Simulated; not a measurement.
# Trajectory cell O32Ca20Mg12 of rocksalt MgO alloyed with CaO, uniform strain +0.3 %, part 2 of 3

unnamed code, PAW.

### Step 3. Single point with HSE06

Input file in.yaml:

```yaml
crystal:
  lattice:
    - [9.142115, 0.000000, 0.000000]
    - [0.000000, 9.142115, 0.000000]
    - [0.000000, 0.000000, 9.142115]
  atoms:
    - { symbol: O, position: [0.243833, 0.033686, 0.001498] }
    - { symbol: O, position: [0.215544, 0.004215, 0.502008] }
    - { symbol: O, position: [0.221126, 0.526768, 0.015632] }
    - { symbol: O, position: [0.218109, 0.517829, 0.496257] }
    - { symbol: O, position: [0.731894, 0.029370, 0.031815] }
    - { symbol: O, position: [0.733255, 0.032502, 0.497749] }
    - { symbol: O, position: [0.715237, 0.506616, 0.005510] }
    - { symbol: O, position: [0.749767, 0.514259, 0.506528] }
    - { symbol: O, position: [0.973652, 0.274418, 0.003017] }
    - { symbol: O, position: [0.973604, 0.255462, 0.505087] }
    - { symbol: O, position: [0.976635, 0.779554, 0.021779] }
    - { symbol: O, position: [0.979502, 0.778828, 0.502372] }
    - { symbol: O, position: [0.499946, 0.258677, 0.995001] }
    - { symbol: O, position: [0.490028, 0.252528, 0.497980] }
    - { symbol: O, position: [0.487299, 0.768742, 0.977725] }
    - { symbol: O, position: [0.468508, 0.759442, 0.512688] }
    - { symbol: O, position: [0.983073, 0.982376, 0.262628] }
    - { symbol: O, position: [0.994950, 0.014127, 0.733526] }
    - { symbol: O, position: [0.988294, 0.520188, 0.263784] }
    - { symbol: O, position: [0.976266, 0.504175, 0.758494] }
    - { symbol: O, position: [0.478810, 0.006167, 0.230579] }
    - { symbol: O, position: [0.480350, 0.002061, 0.761475] }
    - { symbol: O, position: [0.465947, 0.505853, 0.232828] }
    - { symbol: O, position: [0.495937, 0.536679, 0.738450] }
    - { symbol: O, position: [0.226885, 0.274663, 0.255348] }
    - { symbol: O, position: [0.238454, 0.261646, 0.753959] }
    - { symbol: O, position: [0.231104, 0.748686, 0.267772] }
    - { symbol: O, position: [0.260568, 0.759838, 0.753133] }
    - { symbol: O, position: [0.738898, 0.299881, 0.255300] }
    - { symbol: O, position: [0.746733, 0.279758, 0.732244] }
    - { symbol: O, position: [0.748241, 0.755032, 0.262688] }
    - { symbol: O, position: [0.740624, 0.762359, 0.743176] }
    - { symbol: Ca, position: [0.979369, 0.019518, 0.997921] }
    - { symbol: Ca, position: [0.977125, 0.522089, 0.009700] }
    - { symbol: Ca, position: [0.491586, 0.008607, 0.505529] }
    - { symbol: Ca, position: [0.479188, 0.514952, 0.006011] }
    - { symbol: Ca, position: [0.478211, 0.519519, 0.517773] }
    - { symbol: Ca, position: [0.234941, 0.282356, 0.002408] }
    - { symbol: Ca, position: [0.213922, 0.268887, 0.511024] }
    - { symbol: Ca, position: [0.234567, 0.774266, 0.002999] }
    - { symbol: Ca, position: [0.729056, 0.769053, 0.008857] }
    - { symbol: Ca, position: [0.740083, 0.767892, 0.500018] }
    - { symbol: Ca, position: [0.234736, 0.012609, 0.251531] }
    - { symbol: Ca, position: [0.238154, 0.012572, 0.736445] }
    - { symbol: Ca, position: [0.246512, 0.522793, 0.750397] }
    - { symbol: Ca, position: [0.736517, 0.016219, 0.763528] }
    - { symbol: Ca, position: [0.975944, 0.258965, 0.257795] }
    - { symbol: Ca, position: [0.975403, 0.273447, 0.767928] }
    - { symbol: Ca, position: [0.968812, 0.766621, 0.762155] }
    - { symbol: Ca, position: [0.491987, 0.272230, 0.260437] }
    - { symbol: Ca, position: [0.501184, 0.266918, 0.745650] }
    - { symbol: Ca, position: [0.480471, 0.764747, 0.244373] }
    - { symbol: Mg, position: [0.981041, 0.011631, 0.488477] }
    - { symbol: Mg, position: [0.972482, 0.519001, 0.514149] }
    - { symbol: Mg, position: [0.486204, 0.015520, 0.996406] }
    - { symbol: Mg, position: [0.215264, 0.767570, 0.495351] }
    - { symbol: Mg, position: [0.729130, 0.288753, 0.985495] }
    - { symbol: Mg, position: [0.725208, 0.272538, 0.498456] }
    - { symbol: Mg, position: [0.213706, 0.518615, 0.264433] }
    - { symbol: Mg, position: [0.743925, 0.999755, 0.248309] }
    - { symbol: Mg, position: [0.769994, 0.508470, 0.278629] }
    - { symbol: Mg, position: [0.710033, 0.517703, 0.762526] }
    - { symbol: Mg, position: [0.997105, 0.757790, 0.265945] }
    - { symbol: Mg, position: [0.482080, 0.757952, 0.746546] }
  symmetry: { detect: false }
kpoints:
  mp_grid: { grid: [1, 1, 1], shift: [0.25, 0.25, 0.25] }
hamiltonian:
  xc: hse06
scf:
  occupations: { method: fermi_dirac, width: 0.01 }
output:
  forces: true
  eigenvalues: true
  populations: true
  eigenstates: { kpoints: [[0.25, 0.25, 0.25]], e_range: [-6.0, 6.0], localisation: true }
```

Started as:

```sh
dft run in.yaml --threads 2 --pin off --max-ram 30400MiB --runs-dir r --events-out ev --progress --plain --backend cuda --devices 0, --max-vram 18GiB
```

Standard output:

```text
Pseudopotentials: kind: paw
Functional definition: HSE06
  parameter a = 0.25
  parameter omega = 0.11/bohr
  exchange = pbe_x - a*pbe_x_sr(omega) + a*exact_x_sr(omega)
  correlation = pbe_c
Crystal: 64 atoms, lattice volume = 764.082 Å³
Basis set: ecut = 420 eV, 14939 PW (Γ), exchange–correlation on 128×128×128 points (8 copies of the dense FFT grid, shifted against one another)
Bands: 320, of which v1, the nominal top of the filled ones, is band 256 counted from 1 (255 counted from 0)
Symmetry: 1 space group operations
k-points: 1
Non-local potential: O, projectors of the file, l = 0: 2, l = 1: 2, l = 2: 1
Non-local potential: Ca, projectors of the file, l = 0: 3, l = 1: 2, l = 2: 2
Non-local potential: Mg, projectors of the file, l = 0: 3, l = 1: 2, l = 2: 1
PAW form: soft (Blöchl's): semilocal exchange-correlation on the pseudo side does not see the compensation charge
PAW frozen core: O, regenerated for the run's functional, and the local potential with it (the file was generated under x = pbe(κ = 0.804, μ = 0.2195149727645171), c = pbe(β = 0.06672455060314922))
PAW frozen core: Ca, regenerated for the run's functional, and the local potential with it (the file was generated under x = pbe(κ = 0.804, μ = 0.2195149727645171), c = pbe(β = 0.06672455060314922))
PAW frozen core: Mg, regenerated for the run's functional, and the local potential with it (the file was generated under x = pbe(κ = 0.804, μ = 0.2195149727645171), c = pbe(β = 0.06672455060314922))
PAW one-centre angular grid: O, 110 points (default); XC on 96 Gauss nodes
PAW one-centre angular grid: Ca, 110 points (default); XC on 64 Gauss nodes
PAW one-centre angular grid: Mg, 110 points (default); XC on 96 Gauss nodes
Initial density: superposition of atomic densities (neutral atoms: chi_scale 0, normalization atom), corrected by the library's trained network
Initial wavefunctions: pseudopotential atomic-orbital guess
Functional: x = pbe(κ = 0.804, μ = 0.2195149727645171), c = pbe(β = 0.06672455060314922), warm-up for x = pbe(κ = 0.804, μ = 0.2195149727645171) + 0.25 (exact − pbe) at short range (hse, ω = 0.20786987370883472 Å⁻¹), c = pbe(β = 0.06672455060314922); HSE06 as pw.x's `hse` composes it (authors' and Libxc's form: `xc: wpbeh`)
SCF iter   1: F=—  HF=-77672.745451 eV  |F-HF|=—  |Δ(HF+E_count)|=         —  Δρ=1.36e-3  dr2=2.72e-2  ethr=1.77e-3  ⟨swp⟩=16.0  Hψ=1853  notcnv=0
preconditioner: auto → none  [insulator: Δε(μ)=4.388 eV  Ē_g=16.263 eV  σ=0.010 eV  W_gap=1.00  n_scr=202 (ndim 8)  ℏωp=26.0 eV  f_vac=0.000  D(μ)=0.00/eV (n_scr^D=0)]
SCF iter   2: F=—  HF=-77672.765541 eV  |F-HF|=—  |Δ(HF+E_count)|=   2.01e-2  Δρ=7.23e-4  dr2=3.81e-3  ethr=5.31e-6  ⟨swp⟩=7.0  Hψ=1206  notcnv=0  defer=37
SCF iter   3: F=-77672.766203 eV  HF=-77672.766304 eV  |F-HF|=1.01e-4  |Δ(HF+E_count)|=   7.63e-4  Δρ=2.89e-4  dr2=6.38e-4  ethr=7.43e-7  ⟨swp⟩=8.0  Hψ=979  notcnv=0  defer=21
SCF 1 stopped early in 3 iterations: F = -77672.766203 eV  dr2 = 6.38e-4
Initial density: handed on by an earlier stage of this run
Initial wavefunctions: those handed on with the density
Functional: x = pbe(κ = 0.804, μ = 0.2195149727645171) + 0.25 (exact − pbe) at short range (hse, ω = 0.20786987370883472 Å⁻¹), c = pbe(β = 0.06672455060314922); HSE06 as pw.x's `hse` composes it (authors' and Libxc's form: `xc: wpbeh`)
Exchange kernel: α = 0.2500, screened, ω = 0.2079 Å⁻¹, Wigner–Seitz truncation, v(0) = 858.7844 eV·Å³, q-mesh 1×1×1, nearest image of the exchange supercell L = 9.14 Å, pair-density grid 45×45×45, without the augmentation charges, whose exchange is taken in its separable form (sized by the pseudopotential files, 64×64×64 at the most)
Frozen-core exchange: fock
SCF iter   1: F=—  HF=-77686.589035 eV  |F-HF|=—  |Δ(HF+E_count)|=         —  Δρ=8.74e-3  dr2=8.55e-1  ethr=1.25e-6  ⟨swp⟩=11.0  Hψ=1632  notcnv=0
preconditioner: auto → none  [insulator: Δε(μ)=6.347 eV  Ē_g=18.887 eV  σ=0.010 eV  W_gap=1.00  n_scr=202 (ndim 8)  ℏωp=26.0 eV  f_vac=0.000  D(μ)=0.00/eV (n_scr^D=0)]
SCF iter   2: F=—  HF=-77686.346995 eV  |F-HF|=—  |Δ(HF+E_count)|=   2.42e-1  Δρ=7.07e-3  dr2=2.54e-1  ethr=1.25e-6  ⟨swp⟩=8.0  Hψ=1458  notcnv=0
SCF iter   3: F=—  HF=-77686.294222 eV  |F-HF|=—  |Δ(HF+E_count)|=   5.28e-2  Δρ=2.00e-3  dr2=4.10e-2  ethr=1.25e-6  ⟨swp⟩=6.0  Hψ=1220  notcnv=0
SCF iter   4: F=—  HF=-77686.493775 eV  |F-HF|=—  |Δ(HF+E_count)|=   2.00e-1  Δρ=1.44e-3  dr2=2.09e-2  ethr=1.25e-6  ⟨swp⟩=6.0  Hψ=1315  notcnv=0
SCF iter   5: F=—  HF=-77686.487117 eV  |F-HF|=—  |Δ(HF+E_count)|=   6.66e-3  Δρ=3.89e-4  dr2=1.60e-3  ethr=1.25e-6  ⟨swp⟩=5.0  Hψ=918  notcnv=0
iter 6 solved again at ethr=1.95e-8 eV; its pass at ethr=2.27e-7 eV (dr2=9.97e-5 eV) is discarded
SCF iter   6: F=—  HF=-77686.486808 eV  |F-HF|=—  |Δ(HF+E_count)|=   3.09e-4  Δρ=1.29e-4  dr2=2.73e-4  ethr=1.95e-8  ⟨swp⟩=3.0  Hψ=1317  notcnv=0
SCF iter   7: F=-77686.489410 eV  HF=-77686.489460 eV  |F-HF|=5.05e-5  |Δ(HF+E_count)|=   2.65e-3  Δρ=1.26e-4  dr2=8.49e-5  ethr=1.90e-8  ⟨swp⟩=6.0  Hψ=1204  notcnv=0
SCF 2 stopped early in 7 iterations: F = -77686.489410 eV  dr2 = 8.49e-5
  Residual-converged pass: ⟨swp⟩=3.0  Hψ=832  notcnv=0  max |occ|·‖R‖ = 6.2e-6 eV (tolerance 6.7e-6 eV)  dr2=8.49e-5  dr2_onsite=5.09e-6  max |Δocc| = 0.0e0
[... from here the SCF cycle lines were not kept, up to the last twenty ...]
hybrid outer 1: dexx = +2.215e-1 eV, tail = 4.85e-4 eV
SCF iter   1: F=—  HF=-77686.486241 eV  |F-HF|=—  |Δ(HF+E_count)|=         —  Δρ=4.49e-5  dr2=6.38e-6  ethr=4.74e-7  ⟨swp⟩=10.0  Hψ=847  notcnv=0
preconditioner: auto → none  [insulator: Δε(μ)=6.089 eV  Ē_g=18.821 eV  σ=0.010 eV  W_gap=1.00  n_scr=202 (ndim 8)  ℏωp=26.0 eV  f_vac=0.000  D(μ)=0.00/eV (n_scr^D=0)]
SCF iter   2: F=—  HF=-77686.486249 eV  |F-HF|=—  |Δ(HF+E_count)|=   8.30e-6  Δρ=2.44e-5  dr2=2.82e-6  ethr=1.16e-9  ⟨swp⟩=6.0  Hψ=1130  notcnv=0
SCF iter   3: F=—  HF=-77686.486249 eV  |F-HF|=—  |Δ(HF+E_count)|=   4.41e-7  Δρ=8.84e-6  dr2=2.35e-7  ethr=5.23e-10  ⟨swp⟩=4.0  Hψ=683  notcnv=0
SCF iter   4: F=—  HF=-77686.486249 eV  |F-HF|=—  |Δ(HF+E_count)|=   5.74e-7  Δρ=6.15e-6  dr2=2.55e-7  ethr=3.91e-11  ⟨swp⟩=8.0  Hψ=1135  notcnv=0  defer=17
SCF iter   5: F=—  HF=-77686.486249 eV  |F-HF|=—  |Δ(HF+E_count)|=   4.01e-8  Δρ=3.79e-6  dr2=9.93e-8  ethr=3.91e-11  ⟨swp⟩=8.0  Hψ=852  notcnv=0  defer=2
SCF iter   6: F=-77686.486249 eV  HF=-77686.486249 eV  |F-HF|=1.08e-9  |Δ(HF+E_count)|=   2.81e-8  Δρ=4.80e-7  dr2=1.82e-9  ethr=1.90e-11  ⟨swp⟩=5.0  Hψ=687  notcnv=0
SCF 3 converged in 6 iterations: F = -77686.486249 eV  dr2 = 1.82e-9
  Residual-converged pass: ⟨swp⟩=3.0  Hψ=602  notcnv=0  max |occ|·‖R‖ = 2.1e-6 eV (tolerance 2.5e-6 eV)  dr2=1.64e-9  dr2_onsite=9.43e-11  max |Δocc| = 0.0e0
hybrid outer 2: dexx = +4.704e-6 eV, tail = 4.24e-8 eV, Δε = 3.46e-3 eV (about 5.10e-5 eV left of the loop's levels), ΔF = 3.07e-3 eV/Å (tail 2.12e-4)
NSCF: frozen V_eff on 1 k-points
hybrid SCF converged: 2 outer / 13 inner (+3 warm-up), last move |dexx| = 4.70e-6 eV, tail = 4.24e-8 eV
Stability not checked: this state was not tested for a lower state beside it, because the functional holds exact exchange (a hybrid, or Hartree-Fock), whose exchange loop this test does not read (fock_operator; see scf.lower_state_search)
Free energy (F): -77686.486249 eV
Harris-Foulkes:  -77686.486249 eV  (|F-HF|=1.08e-9)
Internal energy: -77686.486249 eV  (E = F + TS)
E sigma→0 (E₀):  -77686.486249 eV
Fermi energy:    10.089123 eV
--- Per-component energies (eV) ---
  E_band       = -6639.555220
  E_kinetic    = 12267.697176
  E_local      = -37969.051090  (includes V_loc(G=0)·N_el)
  E_nonlocal   = 3901.438477
  E_hartree    = 13080.389711
  E_xc         = -4437.319112
  E_vxc        = -5560.802062  (∫ρ·V_xc dr)
  E_exx        = -1825.687261  (= α·E_x^exact, valence–valence)
  E_paw        = -25029.544347  (= ΣΔE_a)
  E_vpaw       = -1788.321189  (= ΣTr[D̂ρ^β])
  E_aug_tail   = 0.077572  (compensation charges beyond the density's cutoff)
  E_ewald      = -37670.171170
  E_core_change = -4.316197  (= ΣΔE_core)
  E_smearing   = -0.000000  (= −TS)
  E_closure    = -0.000008  (closes the sum)
  Σ components = -77686.486249   (vs F -77686.486249, Δ=0.00e0)
--- Forces (eV/Å), atoms counted from 1 ---
  atom   1  O     -0.28193481    -1.07508699     0.04246195
  atom   2  O      0.31354734    -0.25839867    -1.08852791
  atom   3  O      0.27882614     0.01238719    -0.38344119
  atom   4  O     -0.52591935     0.72315229     0.33504937
  atom   5  O     -0.27454521    -0.10572611    -1.26915268
  atom   6  O      0.66667457    -0.35439665    -0.78654269
  atom   7  O      1.64861884     0.34021075    -1.25863214
  atom   8  O     -0.35404932    -0.48073320    -0.20484237
  atom   9  O     -0.77503336    -0.43533735     0.69664681
  atom  10  O     -0.57631931     0.37748226    -0.34473805
  atom  11  O      0.41536044    -0.88609251    -0.59163210
  atom  12  O      1.36838187    -1.16596126    -0.22507428
  atom  13  O      0.41100261    -0.06614717    -0.51396635
  atom  14  O      0.44017221     1.03669223     1.01537043
  atom  15  O     -0.04556018     0.55082159     0.73164124
  atom  16  O      0.38474389     0.56150286    -0.26483070
  atom  17  O     -0.97955375     1.35416673     0.02039573
  atom  18  O     -1.64605214    -0.29327740     1.02336949
  atom  19  O     -0.32985152     0.67216535     0.69104937
  atom  20  O     -0.01399390     2.25853781    -0.84570296
  atom  21  O      1.22902644     0.11358669     0.50129073
  atom  22  O      1.71724277     0.33730919    -0.01849623
  atom  23  O     -0.21056468     1.29098769     2.13025504
  atom  24  O      0.47389747    -1.00085498     2.29139839
  atom  25  O     -0.07082804     0.08265525     0.13444396
  atom  26  O      0.50048542     1.13788691    -0.07395561
  atom  27  O     -0.91304080     0.29747657    -0.00442895
  atom  28  O     -1.32213354     0.18469708    -0.53285384
  atom  29  O     -0.23428543    -0.90526312     0.58536057
  atom  30  O     -2.33710908     0.18178054     1.28371879
  atom  31  O     -0.34439643     0.07449610    -0.94890222
  atom  32  O     -1.72863386    -0.35776955     1.27301568
  atom  33  Ca     0.91487615     0.47871061     0.84645984
  atom  34  Ca    -0.20280957     0.07068904     0.11901042
  atom  35  Ca    -0.86237912    -0.22351017    -0.46968408
  atom  36  Ca    -0.36072352     0.08540811    -0.21872710
  atom  37  Ca     0.03982531    -0.14404606    -3.93013009
  atom  38  Ca     0.38563142    -1.22270048     0.53936962
  atom  39  Ca     0.54684884    -0.45567234    -0.92143449
  atom  40  Ca     0.16925311     0.02165495    -0.01976015
  atom  41  Ca    -0.08206349    -0.58543865     0.42537636
  atom  42  Ca    -0.63115756    -0.04453875     0.16279267
  atom  43  Ca    -0.16786750     0.49930676     0.11572220
  atom  44  Ca    -0.11767862    -0.13634249     1.43716688
  atom  45  Ca    -1.63242268    -0.23587327     0.16722791
  atom  46  Ca    -0.20618626     0.31553493    -1.08064489
  atom  47  Ca     0.31115302    -0.00195211    -0.02101344
  atom  48  Ca     1.41767566    -1.08786225    -2.21898676
  atom  49  Ca     2.17447729    -0.50328807    -1.01282987
  atom  50  Ca    -0.28433837    -0.61576127    -1.51283197
  atom  51  Ca    -1.36976544    -0.87577051     0.53603890
  atom  52  Ca     0.13516411    -1.20487303     0.70609712
  atom  53  Mg     0.02131838     0.19305291     1.01959024
  atom  54  Mg     0.58900136    -0.45450587     0.24300955
  atom  55  Mg    -0.49722741     0.60795864     0.32104152
  atom  56  Mg     0.64997103    -0.07910661     0.37725357
  atom  57  Mg    -0.15724978    -0.70934367     1.81537607
  atom  58  Mg     1.37660164    -0.41382856    -0.01424235
  atom  59  Mg     1.09230520    -0.33994944    -0.20576006
  atom  60  Mg    -0.05747661     0.04519835     0.49740355
  atom  61  Mg    -1.20272089     0.83786774    -0.47700074
  atom  62  Mg     1.98509959     0.33577025    -0.64187666
  atom  63  Mg    -0.70713363     0.43278885    -0.25140907
  atom  64  Mg    -0.15434364     1.20742630     0.26787745
  max |Σ_I F_I| component: 2.29e-4 eV/Å
--- Band table (eV) ---
  k-point 0: bands = ["-71.0322", "-71.0302", "-70.8236", "-70.7803", "-70.4084", "-70.3925", "-70.3655", "-70.1946", "-70.1815", "-69.9858", "-69.9319", "-69.9040", "-35.9791", "-35.9575", "-35.9392", "-35.9321", "-35.9138", "-35.8965", "-35.7561", "-35.7354", "-35.7166", "-35.6942", "-35.6775", "-35.6601", "-35.3385", "-35.3329", "-35.3116", "-35.2999", "-35.2885", "-35.2847", "-35.2787", "-35.2675", "-35.2583", "-35.1209", "-35.1092", "-35.0995", "-35.0955", "-35.0741", "-35.0725", "-34.9205", "-34.8891", "-34.8713", "-34.8537", "-34.8362", "-34.8340", "-34.8331", "-34.8141", "-34.7930", "-33.7326", "-33.2083", "-33.1490", "-33.1152", "-33.1085", "-33.0480", "-33.0175", "-32.9574", "-32.9092", "-32.8717", "-32.7519", "-32.6163", "-32.6023", "-32.5801", "-32.5169", "-32.4833", "-32.3178", "-32.0905", "-31.9943", "-31.9151", "-14.0611", "-13.9824", "-13.8220", "-13.7730", "-13.6693", "-13.6023", "-13.5303", "-13.5105", "-13.4206", "-13.3929", "-13.3617", "-13.3190", "-13.2986", "-13.2468", "-13.2333", "-13.1609", "-13.1200", "-13.0623", "-13.0521", "-13.0087", "-12.9960", "-12.9465", "-12.9220", "-12.8942", "-12.8556", "-12.8280", "-12.8157", "-12.7789", "-12.7461", "-12.7118", "-12.6981", "-12.6643", "-12.6445", "-12.6104", "-12.5826", "-12.5714", "-12.5410", "-12.5282", "-12.4877", "-12.4684", "-12.4521", "-12.4398", "-12.3955", "-12.3752", "-12.3541", "-12.3204", "-12.2760", "-12.2272", "-12.1909", "-12.1739", "-12.1397", "-12.1117", "-12.0553", "-11.9960", "-11.9692", "-11.9103", "-11.8928", "-11.8655", "-11.8145", "-11.7546", "-10.5011", "-10.2695", "-10.1857", "-10.1311", "-10.0575", "-9.9680", "-9.9102", "-9.8407", "-9.8055", "-9.7689", "-9.7325", "-9.6726", "-9.6388", "-9.6173", "-9.5682", "-9.4346", "-9.4030", "-9.3300", "-9.2818", "-9.2509", "-9.2058", "-9.1646", "-9.1480", "-9.0790", "-8.9931", "-8.9684", "-8.8455", "-8.7420", "-8.7282", "-8.6181", "-8.5219", "-8.2826", "2.9744", "3.2360", "3.2981", "3.4092", "3.4539", "3.5484", "3.7237", "3.7987", "3.8512", "3.9045", "3.9687", "4.0557", "4.1222", "4.2003", "4.2266", "4.2959", "4.3301", "4.3615", "4.4233", "4.4956", "4.5185", "4.6065", "4.6154", "4.6746", "4.7279", "4.7913", "4.8722", "4.8892", "4.9289", "4.9616", "5.0092", "5.0311", "5.0943", "5.1130", "5.1584", "5.1923", "5.2261", "5.2560", "5.2954", "5.3371", "5.3629", "5.3793", "5.4320", "5.4582", "5.4865", "5.4989", "5.5203", "5.5508", "5.6055", "5.6510", "5.6712", "5.6982", "5.7425", "5.7669", "5.7839", "5.8158", "5.8436", "5.8766", "5.8893", "5.9121", "5.9531", "5.9634", "5.9796", "6.0099", "6.0404", "6.0561", "6.0725", "6.0928", "6.1143", "6.1313", "6.1699", "6.1811", "6.2105", "6.2306", "6.2447", "6.2694", "6.3188", "6.3257", "6.3425", "6.3682", "6.4043", "6.4358", "6.4684", "6.4876", "6.4977", "6.5231", "6.5516", "6.5942", "6.6286", "6.6666", "6.6986", "6.7488", "6.7522", "6.8498", "6.9237", "7.0444", "13.1338", "13.3366", "13.3912", "13.4894", "13.7421", "13.9001", "14.0232", "14.2523", "14.3990", "14.4256", "14.4975", "14.6260", "14.6796", "14.7793", "14.8842", "14.9094", "14.9983", "15.0559", "15.1805", "15.2910", "15.3580", "15.4190", "15.4965", "15.5142", "15.6389", "15.6551", "15.7939", "15.8529", "15.9511", "15.9833", "15.9940", "16.0619", "16.0937", "16.1718", "16.2113", "16.2387", "16.3252", "16.3621", "16.4596", "16.4896", "16.5479", "16.5990", "16.6287", "16.7310", "16.7711", "16.8309", "16.8740", "16.9493", "16.9873", "17.0331", "17.0687", "17.1316", "17.1875", "17.2486", "17.2909", "17.3713", "17.4090", "17.4522", "17.5076", "17.5605", "17.5948", "17.6621", "17.6978", "17.7582"]
--- Löwdin populations: 64 sites ---
  site symbol       q [e]
     0      O      7.3811
     1      O      7.3918
     2      O      7.3883
     3      O      7.3806
     4      O      7.3797
     5      O      7.3699
     6      O      7.3809
     7      O      7.3879
     8      O      7.3881
     9      O      7.3759
    10      O      7.3884
    11      O      7.3856
    12      O      7.3798
    13      O      7.3916
    14      O      7.3892
    15      O      7.3835
    16      O      7.3891
    17      O      7.3773
    18      O      7.3990
    19      O      7.3725
    20      O      7.3781
    21      O      7.3810
    22      O      7.3756
    23      O      7.4119
    24      O      7.3819
    25      O      7.3856
    26      O      7.3962
    27      O      7.3871
    28      O      7.3905
    29      O      7.3773
    30      O      7.3790
    31      O      7.3829
    32     Ca      8.3306
    33     Ca      8.3290
    34     Ca      8.3274
    35     Ca      8.3166
    36     Ca      8.3247
    37     Ca      8.3217
    38     Ca      8.3241
    39     Ca      8.3300
    40     Ca      8.3338
    41     Ca      8.3270
    42     Ca      8.3270
    43     Ca      8.3193
    44     Ca      8.3285
    45     Ca      8.3384
    46     Ca      8.3326
    47     Ca      8.3174
    48     Ca      8.3316
    49     Ca      8.3259
    50     Ca      8.3374
    51     Ca      8.3323
    52     Mg      8.4502
    53     Mg      8.4669
    54     Mg      8.4554
    55     Mg      8.4609
    56     Mg      8.4641
    57     Mg      8.4577
    58     Mg      8.4480
    59     Mg      8.4671
    60     Mg      8.4461
    61     Mg      8.4629
    62     Mg      8.4531
    63     Mg      8.4441
  spilling = 0.014961 (of n_electrons = 512.000000)
```

Run time: 29 s. Hardware: 1 × NVIDIA H100 80GB HBM3 with 2 threads of AMD EPYC 7R13, shared host; peak host memory 2.3 GiB.

Spacing of the frontier levels at the single k point (¼, ¼, ¼): 6.09 eV (7.044 to 13.134 eV).

The states next to the gap (eigenstates.tsv), from the top filled level:

```csv
level (eV),spin,filling,atoms sharing it,main element,its share,largest atom
-0.30,both,2.00,12.0,O,0.91,O23 (0.24)
-0.29,both,2.00,12.4,O,0.91,O23 (0.17)
-0.19,both,2.00,10.1,O,0.91,O23 (0.24)
-0.12,both,2.00,15.8,O,0.92,O1 (0.12)
0.00,both,2.00,4.8,O,0.92,O23 (0.41)
6.09,both,0.00,20.0,Ca,0.66,Ca46 (0.14)
6.29,both,0.00,44.4,Ca,0.50,–
6.35,both,0.00,39.6,Ca,0.53,–
```

(Part 2 of 3 ends here.)
